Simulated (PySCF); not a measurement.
# C₇H₆BN: a tour of settings

Aim: see how C₇H₆BN (`N#CB1C=CC=CC=C1`) answers to the choice of functional, basis, grid and SCF options.

Programs: PySCF 2.14.0, with density-fitted response routines of our own. Each step states its level of theory. These are calculated values for one molecule, in the gas phase or a continuum, unless marked as measured. Atoms are numbered from 0 throughout.

## Step 1: The starting structure

15 atoms, charge 0, multiplicity 1; geometry from: GFN2-xTB.

Bonds of the start (Å): N0–C1 1.15, C1–B2 1.53, B2–C3 1.52, C3–C4 1.36, C4–C5 1.41, C5–C6 1.37, C6–C7 1.41, C7–C8 1.36, C8–B2 1.52, C3–H9 1.09, C4–H10 1.09, C5–H11 1.08, C6–H12 1.08, C7–H13 1.09, C8–H14 1.09.

## Step 2: Spin-spin couplings: PBE0/3-21G in water

What the job is given:

```
{"job": {"kind": "j", "xc": "PBE0", "basis": "3-21G", "solvent": "water", "scf": {"conv": 1e-08}}, "charge": 0, "multiplicity": 1}
N      0.152808     4.037953    -0.285088
C      0.111463     2.892354    -0.203159
B      0.053420     1.367874    -0.096867
C     -1.323537     0.717124    -0.091339
C     -1.628145    -0.610011    -0.005942
C     -0.750694    -1.711407     0.097889
C      0.615459    -1.761688     0.141093
C      1.576007    -0.727663     0.095892
C      1.375883     0.618168    -0.005009
H     -2.186037     1.373691    -0.163005
H     -2.678693    -0.886687    -0.016272
H     -1.249008    -2.673208     0.153230
H      1.037574    -2.757430     0.224508
H      2.601972    -1.080664     0.151255
H      2.287113     1.209584    -0.019099
```

With the program's defaults for keys left out, this is: PBE0/3-21G indirect spin-spin coupling, non-relativistic, IEF-PCM water.

On the command line:

```
> OMP_NUM_THREADS=1 python probes_run.py task.json out
```

This one command runs all jobs of the session in turn.

Output:

```text
final grid: 132888 points
cycle   1  E = -347.5759743832  dE =  1.240e+00  |g| = 3.094e-01  |ddm| = 4.369e+00
cycle   2  E = -347.5601374265  dE =  1.584e-02  |g| = 4.318e-01  |ddm| = 7.514e-01
cycle   3  E = -347.6008632629  dE = -4.073e-02  |g| = 9.144e-02  |ddm| = 4.099e-01
cycle   4  E = -347.6023370501  dE = -1.474e-03  |g| = 4.674e-02  |ddm| = 1.138e-01
cycle   5  E = -347.6028530273  dE = -5.160e-04  |g| = 1.198e-02  |ddm| = 5.166e-02
cycle   6  E = -347.6028914978  dE = -3.847e-05  |g| = 1.583e-03  |ddm| = 1.516e-02
cycle   7  E = -347.6028922348  dE = -7.370e-07  |g| = 3.180e-04  |ddm| = 2.361e-03
cycle   8  E = -347.6028922613  dE = -2.650e-08  |g| = 1.045e-04  |ddm| = 4.703e-04
cycle   9  E = -347.6028922643  dE = -3.034e-09  |g| = 2.337e-05  |ddm| = 1.511e-04
converged SCF energy = -347.6028922643

Indirect spin-spin couplings (Hz)
  i      j    bonds     total        FC       PSO       DSO        SD
  0 N    2 B    2      0.203     0.469    -0.276     0.065    -0.055
  0 N    9 H    4      0.236     0.115     0.085     0.036         -
  0 N   14 H    4      0.235     0.115     0.083     0.036         -
  1 C    2 B    1     61.200    61.414    -0.800     0.311     0.274
  1 C    9 H    3      3.017     2.822    -0.034     0.228         -
  1 C   10 H    4      0.494     0.577     0.090    -0.173         -
  1 C   13 H    4      0.496     0.579     0.090    -0.173         -
  1 C   14 H    3      3.007     2.813    -0.033     0.227         -
  2 B    3 C    1     51.250    53.047    -2.272     0.279     0.196
  2 B    4 C    2      0.014    -0.518     0.324    -0.007     0.215
  2 B    5 C    3      1.468     1.353    -0.054     0.017     0.151
  2 B    6 C    3      1.470     1.355    -0.053     0.017     0.151
  2 B    7 C    2      0.013    -0.519     0.324    -0.007     0.215
  2 B    8 C    1     51.253    53.050    -2.272     0.279     0.196
  2 B    9 H    2     -1.944    -1.296    -0.452    -0.195    -0.001
  2 B   10 H    3      6.232     6.550     0.187    -0.483    -0.022
  2 B   11 H    4     -0.703    -0.390     0.122    -0.385    -0.050
  2 B   12 H    4     -0.703    -0.391     0.122    -0.385    -0.050
  2 B   13 H    3      6.234     6.553     0.187    -0.483    -0.022
  2 B   14 H    2     -1.941    -1.294    -0.452    -0.195    -0.001
  3 C    9 H    1    108.573   107.850    -0.174     0.897         -
  3 C   10 H    2     -5.200    -3.714    -1.143    -0.343         -
  3 C   11 H    3      7.270     7.628     0.107    -0.465         -
  3 C   12 H    4     -2.247    -1.977     0.078    -0.349         -
  3 C   14 H    3      3.693     3.781     0.230    -0.318         -
  4 C    9 H    2     -6.486    -4.935    -1.285    -0.266         -
  4 C   10 H    1    115.809   114.912    -0.021     0.917         -
  4 C   11 H    2     -3.611    -2.609    -0.780    -0.223         -
  4 C   12 H    3      8.102     8.414     0.132    -0.445         -
  4 C   13 H    4     -1.446    -1.191     0.084    -0.340         -
  4 C   14 H    4      0.446     0.677     0.078    -0.310         -
  5 C    9 H    3      9.594     9.918     0.109    -0.433         -
  5 C   10 H    2     -2.166    -1.193    -0.759    -0.214         -
  5 C   11 H    1    116.616   115.580     0.109     0.927         -
  5 C   12 H    2     -5.157    -3.804    -1.071    -0.282         -
  5 C   13 H    3      6.865     7.168     0.147    -0.450         -
  5 C   14 H    4     -2.514    -2.241     0.062    -0.335         -
  6 C    9 H    4     -2.516    -2.243     0.062    -0.335         -
  6 C   10 H    3      6.865     7.168     0.147    -0.450         -
  6 C   11 H    2     -5.165    -3.812    -1.071    -0.282         -
  6 C   12 H    1    116.656   115.620     0.109     0.927         -
  6 C   13 H    2     -2.169    -1.196    -0.759    -0.214         -
  6 C   14 H    3      9.592     9.916     0.109    -0.433         -
  7 C    9 H    4      0.446     0.678     0.078    -0.310         -
  7 C   10 H    4     -1.447    -1.191     0.084    -0.340         -
  7 C   11 H    3      8.103     8.416     0.132    -0.445         -
  7 C   12 H    2     -3.605    -2.602    -0.780    -0.223         -
  7 C   13 H    1    115.774   114.878    -0.021     0.917         -
  7 C   14 H    2     -6.476    -4.926    -1.285    -0.266         -
  8 C    9 H    3      3.693     3.782     0.230    -0.318         -
  8 C   11 H    4     -2.247    -1.976     0.078    -0.349         -
  8 C   12 H    3      7.271     7.628     0.107    -0.465         -
  8 C   13 H    2     -5.202    -3.716    -1.143    -0.343         -
  8 C   14 H    1    108.591   107.868    -0.173     0.896         -
  9 H   10 H    3     10.207    10.484    -0.344     0.067         -
  9 H   11 H    4     -0.794     0.197     0.561    -1.553         -
  9 H   13 H    5     -1.124    -0.233     0.549    -1.441         -
  9 H   14 H    4      0.936     1.750     0.606    -1.420         -
 10 H   11 H    3      7.219     7.176    -0.199     0.242         -
 10 H   12 H    4     -0.858     0.102     0.594    -1.554         -
 10 H   13 H    5     -0.489     0.456     0.548    -1.493         -
 10 H   14 H    5     -1.124    -0.233     0.549    -1.441         -
 11 H   12 H    3      9.447     9.595    -0.285     0.137         -
 11 H   13 H    4     -0.858     0.102     0.594    -1.554         -
 12 H   13 H    3      7.218     7.175    -0.199     0.242         -
 12 H   14 H    4     -0.794     0.197     0.561    -1.552         -
 13 H   14 H    3     10.205    10.482    -0.344     0.067         -
```

It took 11 s on 1 thread of Arm Neoverse V2, shared host; peak memory 0.68 GiB.

The basis is not made for couplings: without tight functions at the nuclei these values are rough.

Beyond four bonds or across contacts, the largest of 1 Hz or more: H10–H14 -1.1 Hz, H9–H13 -1.1 Hz.

A choice of the couplings up to four bonds, sorted by the number of bonds, with means over like pairs; isotopes 11B, 13C, 1H, 15N:

| pair | bonds | J (Hz) | Fermi contact (Hz) | dihedral (°) |
| --- | --- | --- | --- | --- |
| C5–H11 | 1 | 116.6 | 115.6 | – |
| C4–H10 | 1 | 115.8 | 114.9 | – |
| C3–H9 | 1 | 108.6 | 107.9 | – |
| C1–B2 | 1 | 61.2 | 61.4 | – |
| B2–C3 | 1 | 51.3 | 53.0 | – |
| C4–H9 | 2 | -6.5 | -4.9 | – |
| C3–H10 | 2 | -5.2 | -3.7 | – |
| C5–H12 | 2 | -5.2 | -3.8 | – |
| C4–H11 | 2 | -3.6 | -2.6 | – |
| C5–H10 | 2 | -2.2 | -1.2 | – |
| B2–H9 | 2 | -1.9 | -1.3 | – |
| H9–H10 | 3 | 10.2 | 10.5 | 0 |
| C5–H9 | 3 | 9.6 | 9.9 | -180 |
| H11–H12 | 3 | 9.4 | 9.6 | 0 |
| C4–H12 | 3 | 8.1 | 8.4 | 180 |
| C3–H11 | 3 | 7.3 | 7.6 | 180 |
| H10–H11 | 3 | 7.2 | 7.2 | 0 |
| C5–H13 | 3 | 6.9 | 7.2 | 180 |
| B2–H10 | 3 | 6.2 | 6.6 | 180 |
| C3–H14 | 3 | 3.7 | 3.8 | -180 |
| C5–H14 | 4 | -2.5 | -2.2 | – |
| C3–H12 | 4 | -2.2 | -2.0 | – |
| C4–H13 | 4 | -1.4 | -1.2 | – |

The spin-dipole term was solved for some atoms only; pairs without it lack that part.

The response was solved for the nuclei of B, H alone, so couplings that need other nuclei can be missing.

Quadrupole couplings from the field gradients of the same density:

| atom | isotope | eQq/h (MHz) | η |
| --- | --- | --- | --- |
| N0 | 14N | -3.887 | 0.22 |
| B2 | 11B | 2.595 | 0.43 |

## Step 3: Nuclear shieldings: B3LYP/pcSseg-1

Settings changed since step 2:

```diff
@@ -1,2 +1,2 @@
-{"job": {"kind": "j", "xc": "PBE0", "basis": "3-21G", "solvent": "water", "scf": {"conv": 1e-08}}, "charge": 0, "multiplicity": 1}
+{"job": {"kind": "nmr", "xc": "B3LYP", "basis": "pcSseg-1", "pop": false}, "charge": 0, "multiplicity": 1}
 N      0.152808     4.037953    -0.285088
```

Method: GIAO B3LYP/pcSseg-1 NMR shielding, non-relativistic, gas phase.

Output:

```text
coarse grid: 13472 points
cycle   1  E = -349.7845733416  dE =  1.283e+00  |g| = 4.456e-01  |ddm| = 3.865e+00
cycle   2  E = -349.7192599859  dE =  6.531e-02  |g| = 7.096e-01  |ddm| = 1.060e+00
cycle   3  E = -349.8335310912  dE = -1.143e-01  |g| = 1.955e-01  |ddm| = 5.820e-01
cycle   4  E = -349.8414654812  dE = -7.934e-03  |g| = 6.243e-02  |ddm| = 1.620e-01
cycle   5  E = -349.8421590506  dE = -6.936e-04  |g| = 3.069e-02  |ddm| = 6.514e-02
cycle   6  E = -349.8424223514  dE = -2.633e-04  |g| = 6.102e-03  |ddm| = 3.332e-02
cycle   7  E = -349.8424337608  dE = -1.141e-05  |g| = 1.353e-03  |ddm| = 8.110e-03
cycle   8  E = -349.8424342584  dE = -4.976e-07  |g| = 1.755e-04  |ddm| = 1.412e-03
final grid: 132888 points
cycle   9  E = -349.9113572298  dE = -3.791e-05  |g| = 5.833e-03  |ddm| = 3.844e-02
cycle  10  E = -349.9113540465  dE =  3.183e-06  |g| = 6.727e-03  |ddm| = 1.114e-02
cycle  11  E = -349.9113656981  dE = -1.165e-05  |g| = 1.521e-03  |ddm| = 6.667e-03
cycle  12  E = -349.9113662975  dE = -5.994e-07  |g| = 5.175e-04  |ddm| = 1.622e-03
cycle  13  E = -349.9113663545  dE = -5.704e-08  |g| = 1.647e-04  |ddm| = 4.229e-04
cycle  14  E = -349.9113663600  dE = -5.471e-09  |g| = 7.060e-05  |ddm| = 1.688e-04
cycle  15  E = -349.9113663612  dE = -1.249e-09  |g| = 1.465e-05  |ddm| = 6.156e-05
cycle  16  E = -349.9113663613  dE = -4.843e-11  |g| = 3.686e-06  |ddm| = 1.292e-05
converged SCF energy = -349.9113663613

GIAO shielding tensors (ppm)
atom      isotropic    diamagn.    paramagn.     s11        s22        s33       span
  0 N      -98.746     339.387    -438.133   -285.185   -234.936    223.883    509.067
  1 C       48.532     260.168    -211.636    -77.419    -64.633    287.648    365.068
  2 B       65.969     191.954    -125.985      6.565     65.688    125.655    119.090
  3 C       16.652     258.123    -241.471   -127.112      7.930    169.139    296.251
  4 C       24.149     253.597    -229.449   -100.465     17.194    155.717    256.182
  5 C       36.261     255.491    -219.230    -78.000     31.677    155.106    233.105
  6 C       36.268     255.494    -219.226    -78.009     31.733    155.080    233.088
  7 C       24.114     253.595    -229.481   -100.513     17.124    155.732    256.245
  8 C       16.724     258.114    -241.390   -127.029      7.983    169.218    296.246
  9 H       23.271      30.304      -7.033     19.395     21.136     29.282      9.886
 10 H       23.417      29.523      -6.106     19.553     22.608     28.090      8.537
 11 H       24.073      29.400      -5.327     20.072     23.767     28.380      8.308
 12 H       24.071      29.398      -5.327     20.070     23.766     28.377      8.307
 13 H       23.417      29.520      -6.103     19.552     22.607     28.091      8.540
 14 H       23.274      30.289      -7.016     19.406     21.138     29.277      9.870
```

Run time: 23 s. Hardware: 1 thread of Arm Neoverse V2, shared host; peak memory 0.85 GiB.

Shifts follow as δ = σ(reference) − σ, with reference shieldings (ppm) from runs at the same level and on the same kind of geometry: ¹H TMS 31.83, ¹³C TMS 181.9, ¹⁵N NH3 265.8, ¹¹B BF3·OEt2 97.2. The references are single molecules in the gas phase, so shifts against H2O, NH3, PH3, H3PO4 or CFCl3 are not on the usual liquid scales and can be off by tens of ppm. Atoms listed in one row are averaged.

| atoms | environment | σ (ppm) | δ (ppm) |
| --- | --- | --- | --- |
| C3, C8 | alkene CH | 16.7 | 165.2 |
| C4, C7 | alkene CH | 24.1 | 157.8 |
| C5, C6 | alkene CH | 36.3 | 145.7 |
| C1 | nitrile carbon | 48.5 | 133.4 |
| H9, H14 | hydrogen on an alkene CH | 23.27 | 8.56 |
| H10, H13 | hydrogen on an alkene CH | 23.42 | 8.41 |
| H11, H12 | hydrogen on an alkene CH | 24.07 | 7.76 |
| N0 | nitrile nitrogen | -98.7 | 364.6 |
| B2 | boron bonded to 3 C, in a 7-membered ring | 66.0 | 31.2 |

Ring of atoms B2, C3, C4, C5, C6, C7, C8: NICS(0) -3.9, NICS(1) -7.3, NICS(1)zz -19.4 ppm (means of both faces).

[end of part 1 of 2]
